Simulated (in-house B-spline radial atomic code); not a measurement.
# Pr⁶⁺: density, ELF and screening along the radius

Aim: the shell structure of Pr⁶⁺ in the radial density, the electron localisation function and the screened nuclear charge, under several settings.

The numbers are computed with in-house B-spline radial atomic code version 1 (several methods, spin-polarised, as named in each step; spherical all-electron atom at the radial basis limit), except any that are marked as measured or tabulated.

**1. Starting point**

```
element       : praseodymium (Z = 59)
charge        : +6
electrons     : 53
configuration : [Kr] 4d10 5s2 5p4 6d1
nucleus       : point (non-relativistic runs) or finite (X2C runs)
```

Outer shells as boxes (Hund's rule):

[Kr] 4d10 5s2 5p4 6d1
```
[Kr] core
4d [↑↓][↑↓][↑↓][↑↓][↑↓]
5s [↑↓]
5p [↑↓][↑ ][↑ ]
6d [↑ ][  ][  ][  ][  ]
```

Where spins are not typed, each open shell is filled with up spins first.

**2. PBE, non-rel., [Kr] 4d10 5s2 5p4 6d1**

Input settings:

```ini
Z = 59
electrons = 53.0
configuration = [Kr] 4d10 5s2 5p4 6d1
hamiltonian = nr
method = pbe,pbe
spin_polarised = True
```

On the command line:

```bash
> python run_scf.py task.json out
```

task.json lists these runs, among others, and the program works through them in turn.

The program writes no log. Results of the run, from its result record (rounded, main fields):

```text
{
  "status": "converged",
  "scf [iteration, energy, orbital gradient]": [
    [1, -8883.30719571, 1.13],
    [2, -8903.59452811, 0.733],
    [3, -8912.4768907, 0.179],
    [4, -8913.04530576, 0.0518],
    [5, -8913.06960562, 0.0226],
    [6, -8913.07884617, 0.00171],
    [7, -8913.07888225, 0.00011],
    [8, -8913.07888243, 1.14e-05],
    [9, -8913.07888243, 8.55e-07],
    [10, -8913.07888243, 4.58e-08]
  ],
  "energy [hartree]": {"total": -8913.07888243, "kinetic": 8910.40957052, "nuclear": -20925.1071261, "coulomb": 3306.26474879, "xc": -204.646075584},
  "orbitals [hartree, bohr; first row names the columns]": [
    ["name", "occ", "eps", "<r>", "<r^2>", "<1/r>", "r_max", "density_at_nucleus", "spin_orbit_zeta"],
    ["1s up", 1.0, -1462.4588, 0.025734, 0.0008854, 58.463, 0.017054, 64229.0, "-"],
    ["1s down", 1.0, -1462.4523, 0.025734, 0.00088539, 58.464, 0.017054, 64229.0, "-"],
    ["2s up", 1.0, -231.41084, 0.11009, 0.014222, 13.513, 0.093761, 6845.4, "-"],
    ["2s down", 1.0, -231.40648, 0.11009, 0.014221, 13.513, 0.093762, 6845.4, "-"],
    ["2p up", 3.0, -219.28403, 0.093529, 0.010619, 13.533, 0.073118, "-", 10.45],
    ["2p down", 3.0, -219.27752, 0.09353, 0.010619, 13.533, 0.073119, "-", 10.45],
    ["3s up", 1.0, -52.897961, 0.28736, 0.094122, 5.0298, 0.26356, 1406.4, "-"],
    ["3s down", 1.0, -52.891946, 0.28734, 0.094111, 5.0299, 0.26357, 1406.3, "-"],
    ["3p up", 3.0, -47.632747, 0.27721, 0.08887, 4.963, 0.25049, "-", 2.049],
    ["3p down", 3.0, -47.625811, 0.2772, 0.08886, 4.9631, 0.2505, "-", 2.0489],
    ["3d up", 5.0, -37.824053, 0.24824, 0.072447, 4.8472, 0.20169, "-", 0.29816],
    ["3d down", 5.0, -37.817151, 0.24822, 0.072439, 4.8473, 0.2017, "-", 0.29818],
    ["4s up", 1.0, -13.33131, 0.64651, 0.47061, 2.1529, 0.60482, 332.52, "-"],
    ["4s down", 1.0, -13.318193, 0.64635, 0.47024, 2.1527, 0.60502, 332.32, "-"],
    ["4p up", 3.0, -11.334523, 0.66331, 0.49897, 2.0641, 0.61317, "-", 0.45475],
    ["4p down", 3.0, -11.320571, 0.66293, 0.49819, 2.0645, 0.61338, "-", 0.45472],
    ["4d up", 5.0, -7.8132276, 0.70396, 0.5717, 1.8729, 0.62688, "-", 0.055725],
    ["4d down", 5.0, -7.7963265, 0.70259, 0.56901, 1.8753, 0.62704, "-", 0.05585],
    ["5s up", 1.0, -4.2103106, 1.4065, 2.2006, 0.94268, 1.3283, 73.163, "-"],
    ["5s down", 1.0, -4.1192596, 1.4056, 2.2007, 0.9456, 1.3229, 73.955, "-"],
    ["5p up", 3.0, -3.5691222, 1.505, 2.5271, 0.87544, 1.4109, "-", 0.093509],
    ["5p down", 1.0, -3.4772829, 1.5082, 2.5415, 0.87519, 1.4078, "-", 0.09377],
    ["6d up", 1.0, -1.3126676, 3.4667, 13.337, 0.37901, 3.444, "-", 0.0030583]
  ],
  "sum_r [bohr^k]": {"-1": 354.6628, "1": 30.15945, "2": 39.03717},
  "density_at_nucleus [bohr^-3]": 145773.5,
  "spin_density_at_nucleus [bohr^-3]": -0.882848,
  "mass_velocity [hartree]": -1004.41,
  "darwin [hartree]": 719.4178,
  "radius_at_0.001 [bohr]": 4.424,
  "radius_enclosing_fraction [bohr]": {"0.5": 0.3562, "0.9": 1.29, "0.99": 3.473},
  "slater [hartree]": {
    "F0(5p up,5p up)": 0.59638,
    "F2(5p up,5p up)": 0.32636,
    "F0(5p up,5p down)": 0.59575,
    "F2(5p up,5p down)": 0.32546,
    "F0(5p up,6d up)": 0.32245,
    "F2(5p up,6d up)": 0.094823,
    "G1(5p up,6d up)": 0.038816,
    "G3(5p up,6d up)": 0.03123,
    "F0(5p down,5p down)": 0.59512,
    "F2(5p down,5p down)": 0.32457,
    "F0(5p down,6d up)": 0.32235,
    "F2(5p down,6d up)": 0.094956,
    "F0(6d up,6d up)": 0.25835,
    "F2(6d up,6d up)": 0.14146,
    "F4(6d up,6d up)": 0.099211
  }
}
```

It took 0.24 s on 1 thread, shared host.

radius_at_0.001 is where the density falls to 0.001 electrons per bohr³.

The record's radial tables, every 2nd point:

```csv
r (bohr),4πr²n (1/bohr),ELF,screened charge r·V (e),reduced gradient s,4πr²(n↑−n↓)
0.00493,24.90,0.9985,57.28,0.4382,0.00007
0.00770,43.90,0.9963,56.36,0.4851,0.0008277
0.0120,64.81,0.9855,55.02,0.5611,0.004577
0.0188,74.86,0.8987,53.09,0.6686,0.01927
0.0294,68.35,0.4660,50.44,0.6701,0.06013
0.0459,73.58,0.3809,46.82,0.3349,0.1196
0.0717,98.75,0.7210,42.03,0.3321,0.09710
0.112,85.47,0.4995,36.27,0.4831,0.01757
0.175,81.50,0.4890,29.68,0.2281,0.2483
0.273,71.83,0.7256,22.99,0.5058,0.07266
0.427,31.60,0.2154,17.04,0.3234,0.4044
0.667,34.74,0.7745,11.69,0.4223,0.2214
1.04,11.41,0.2527,8.481,0.7272,0.9389
1.63,5.255,0.7796,6.821,0.8785,1.802
2.55,0.6043,0.01020,6.272,2.008,0.3226
3.98,0.3715,0.1093,6.042,1.627,0.3703
6.21,0.01624,0.003693,6.001,10.84,0.01623
9.71,0.00001,0.00000,6.000,198.0,0.00001
```

**3. r2SCAN, non-rel., [Kr] 4d10 4f1 5s2 5p3 6f1**

Input settings:

```ini
Z = 59
electrons = 53.0
configuration = [Kr] 4d10 4f1 5s2 5p3 6f1
hamiltonian = nr
method = r2scan
spin_polarised = True
```

From the record:

```text
{
  "status": "converged",
  "iterations": 9,
  "energy [hartree]": {"total": -8913.28970165, "kinetic": 8910.63235891, "nuclear": -20936.469896, "coulomb": 3318.21951207, "xc": -205.67167666},
  "orbitals [hartree, bohr; first row names the columns]": [
    ["name", "occ", "eps", "<r>"],
    ["1s up", 1.0, -1464.5199, 0.025738],
    ["1s down", 1.0, -1464.5055, 0.025738],
    ["2s up", 1.0, -232.21116, 0.11006],
    ["2s down", 1.0, -232.20891, 0.11006],
    ["2p up", 3.0, -219.89134, 0.093543],
    ["2p down", 3.0, -219.88143, 0.093544],
    ["3s up", 1.0, -53.055356, 0.28683],
    ["3s down", 1.0, -53.027904, 0.28674],
    ["3p up", 3.0, -47.698526, 0.2769],
    ["3p down", 3.0, -47.668942, 0.27682],
    ["3d up", 5.0, -37.751063, 0.24822],
    ["3d down", 5.0, -37.72571, 0.24812],
    ["4s up", 1.0, -13.324376, 0.64871],
    ["4s down", 1.0, -13.258298, 0.6491],
    ["4p up", 3.0, -11.27792, 0.66673],
    ["4p down", 3.0, -11.210163, 0.66669],
    ["4d up", 5.0, -7.6825023, 0.71125],
    ["4d down", 5.0, -7.6084701, 0.70926],
    ["4f up", 1.0, -3.4390843, 0.8576],
    ["5s up", 1.0, -4.2390298, 1.4291],
    ["5s down", 1.0, -4.019971, 1.4295],
    ["5p up", 3.0, -3.5883442, 1.5265],
    ["6f up", 1.0, -0.89944307, 4.5819]
  ],
  "sum_r [bohr^k]": {"-1": 354.8554, "1": 30.82753, "2": 48.34321}
}
```

Wall time 0.38 s (1 thread, shared host).

Meta-GGA runs start from a PBE run whose iterations are not counted.

The record's radial tables, every 4th point:

```csv
r (bohr),4πr²n (1/bohr),ELF,screened charge r·V (e),reduced gradient s,4πr²(n↑−n↓)
0.00529,27.48,0.9983,57.16,0.4440,0.0002527
0.0132,68.41,0.9791,54.66,0.5822,0.009301
0.0331,66.85,0.3660,49.57,0.6031,0.1092
0.0827,99.97,0.7292,40.26,0.3964,0.07186
0.207,86.97,0.6708,27.02,0.2662,0.4875
0.517,35.96,0.5541,14.43,0.1680,2.023
1.29,7.347,0.3675,7.503,0.6417,3.117
3.23,0.06222,0.00006,6.292,0.06890,0.05417
8.07,0.01660,0.001353,6.001,10.06,0.01661
```

**4. LDA (VWN5), non-rel., [Kr] 4d10 5s2 5p4 6s1**

Input settings:

```ini
Z = 59
electrons = 53.0
configuration = [Kr] 4d10 5s2 5p4 6s1
hamiltonian = nr
method = lda,vwn
spin_polarised = True
```

From the record:

```text
{
  "status": "converged",
  "iterations": 9,
  "energy [hartree]": {"total": -8907.6446358, "kinetic": 8903.70833826, "nuclear": -20922.2675314, "coulomb": 3309.52859838, "xc": -198.614040999},
  "orbitals [hartree, bohr; first row names the columns]": [
    ["name", "occ", "eps", "<r>"],
    ["1s up", 1.0, -1461.0073, 0.025752],
    ["1s down", 1.0, -1460.9989, 0.025752],
    ["2s up", 1.0, -231.17544, 0.11016],
    ["2s down", 1.0, -231.17038, 0.11016],
    ["2p up", 3.0, -219.15114, 0.093556],
    ["2p down", 3.0, -219.14429, 0.093557],
    ["3s up", 1.0, -52.786935, 0.28775],
    ["3s down", 1.0, -52.779397, 0.28774],
    ["3p up", 3.0, -47.550667, 0.27748],
    ["3p down", 3.0, -47.542611, 0.27747],
    ["3d up", 5.0, -37.760682, 0.24837],
    ["3d down", 5.0, -37.75318, 0.24836],
    ["4s up", 1.0, -13.235238, 0.64728],
    ["4s down", 1.0, -13.219872, 0.64695],
    ["4p up", 3.0, -11.251818, 0.66393],
    ["4p down", 3.0, -11.235302, 0.66338],
    ["4d up", 5.0, -7.7461779, 0.70439],
    ["4d down", 5.0, -7.7264623, 0.703],
    ["5s up", 1.0, -4.1494985, 1.409],
    ["5s down", 1.0, -4.0722099, 1.4068],
    ["5p up", 3.0, -3.5114388, 1.5114],
    ["5p down", 1.0, -3.4327365, 1.5103],
    ["6s up", 1.0, -1.8864402, 2.6987]
  ],
  "sum_r [bohr^k]": {"-1": 354.6147, "1": 29.42925, "2": 33.89291}
}
```

It took 0.2 s on 1 thread, shared host.

Fields along the radius, from the same record (one point in 4):

```csv
r (bohr),4πr²n (1/bohr),ELF,screened charge r·V (e),reduced gradient s,4πr²(n↑−n↓)
0.00462,22.64,0.9986,57.38,0.4331,0.003517
0.0111,61.42,0.9890,55.29,0.5450,0.01169
0.0264,70.44,0.5905,51.16,0.6998,0.04883
0.0631,92.98,0.6568,43.51,0.2893,0.1347
0.151,76.70,0.3633,31.93,0.2985,0.1295
0.360,38.85,0.2811,19.25,0.6486,0.08298
0.861,19.73,0.5028,9.527,0.7194,0.1573
2.06,2.288,0.2658,6.316,1.325,1.010
4.91,0.01750,0.9628,6.000,11.67,0.01748
```

**5. PBE, non-rel., [Kr] 4d10 4f1 5s2 5p3 5d1**

Input settings:

```ini
Z = 59
electrons = 53.0
configuration = [Kr] 4d10 4f1 5s2 5p3 5d1
hamiltonian = nr
method = pbe,pbe
spin_polarised = True
```

From the record:

```text
{
  "status": "converged",
  "iterations": 9,
  "energy [hartree]": {"total": -8914.34104416, "kinetic": 8911.65501828, "nuclear": -20954.7028454, "coulomb": 3334.22623356, "xc": -205.519450633},
  "orbitals [hartree, bohr; first row names the columns]": [
    ["name", "occ", "eps", "<r>"],
    ["1s up", 1.0, -1461.9473, 0.025733],
    ["1s down", 1.0, -1461.9384, 0.025733],
    ["2s up", 1.0, -230.84725, 0.11008],
    ["2s down", 1.0, -230.83941, 0.11008],
    ["2p up", 3.0, -218.72995, 0.09352],
    ["2p down", 3.0, -218.71967, 0.09352],
    ["3s up", 1.0, -52.290942, 0.28739],
    ["3s down", 1.0, -52.266491, 0.28731],
    ["3p up", 3.0, -47.027131, 0.27723],
    ["3p down", 3.0, -47.002609, 0.27716],
    ["3d up", 5.0, -37.220762, 0.24824],
    ["3d down", 5.0, -37.199638, 0.24815],
    ["4s up", 1.0, -12.818284, 0.64943],
    ["4s down", 1.0, -12.762754, 0.64916],
    ["4p up", 3.0, -10.829032, 0.66719],
    ["4p down", 3.0, -10.772233, 0.66656],
    ["4d up", 5.0, -7.3247769, 0.71153],
    ["4d down", 5.0, -7.2631227, 0.70926],
    ["4f up", 1.0, -3.1821005, 0.86498],
    ["5s up", 1.0, -3.9558095, 1.4387],
    ["5s down", 1.0, -3.7810174, 1.4368],
    ["5p up", 3.0, -3.3376182, 1.5462],
    ["5d up", 1.0, -2.3423441, 1.83]
  ],
  "sum_r [bohr^k]": {"-1": 355.1645, "1": 28.16547, "2": 28.62176}
}
```

Run time: 0.23 s. Hardware: 1 thread, shared host.

The record's radial tables, every 4th point:

```csv
r (bohr),4πr²n (1/bohr),ELF,screened charge r·V (e),reduced gradient s,4πr²(n↑−n↓)
0.00419,19.62,0.9988,57.53,0.4262,-0.0001136
0.00968,55.09,0.9930,55.72,0.5200,0.002587
0.0224,73.48,0.7755,52.14,0.7013,0.04300
0.0517,80.23,0.4792,45.62,0.2842,0.1779
0.120,81.40,0.4294,35.24,0.4664,0.08251
0.277,70.31,0.7150,22.61,0.5166,0.3805
0.639,37.06,0.7683,11.76,0.3553,1.752
1.48,6.386,0.6015,6.702,0.6343,3.758
3.42,0.05826,0.01018,6.002,7.964,0.05376
```

**6. The runs side by side**

| run | total energy (hartree) | highest level (eV) | radius holding 50 / 90 / 99 % (bohr) | radius at n = 0.001 (bohr) | ELF minima on the full grid (bohr) |
| --- | --- | --- | --- | --- | --- |
| PBE, non-rel., [Kr] 4d10 5s2 5p4 6d1 | -8913.0789 | -35.720 | 0.356 / 1.29 / 3.47 | 4.42 | 0.037, 0.14, 0.43, 1.0, 2.5 |
| r2SCAN, non-rel., [Kr] 4d10 4f1 5s2 5p3 6f1 | -8913.2897 | -24.475 | 0.356 / 1.24 / 4.70 | 5.02 | 0.042, 0.13, 0.41, 1.0, 3.2 |
| LDA (VWN5), non-rel., [Kr] 4d10 5s2 5p4 6s1 | -8907.6446 | -51.333 | 0.356 / 1.28 / 2.79 | 3.80 | 0.041, 0.15, 0.45, 1.1, 2.6 |
| PBE, non-rel., [Kr] 4d10 4f1 5s2 5p3 5d1 | -8914.3410 | -63.738 | 0.356 / 1.23 / 2.29 | 3.16 | 0.042, 0.15, 0.42, 1.2 |

**Reading.** In the first run ELF has 5 minima on the grid, which mark the borders between shells. On the record's full grid the screened charge (r times the electrostatic potential) falls from 58.9 near the nucleus to 6.00 at 12 bohr; far out it tends to the net charge, 6. The radius that holds 99 % of the electrons runs from 2.29 bohr (PBE, non-rel., [Kr] 4d10 4f1 5s2 5p3 5d1) to 4.70 bohr (r2SCAN, non-rel., [Kr] 4d10 4f1 5s2 5p3 6f1). The grid is coarse (about 25 % a step), so the places of minima are rough.
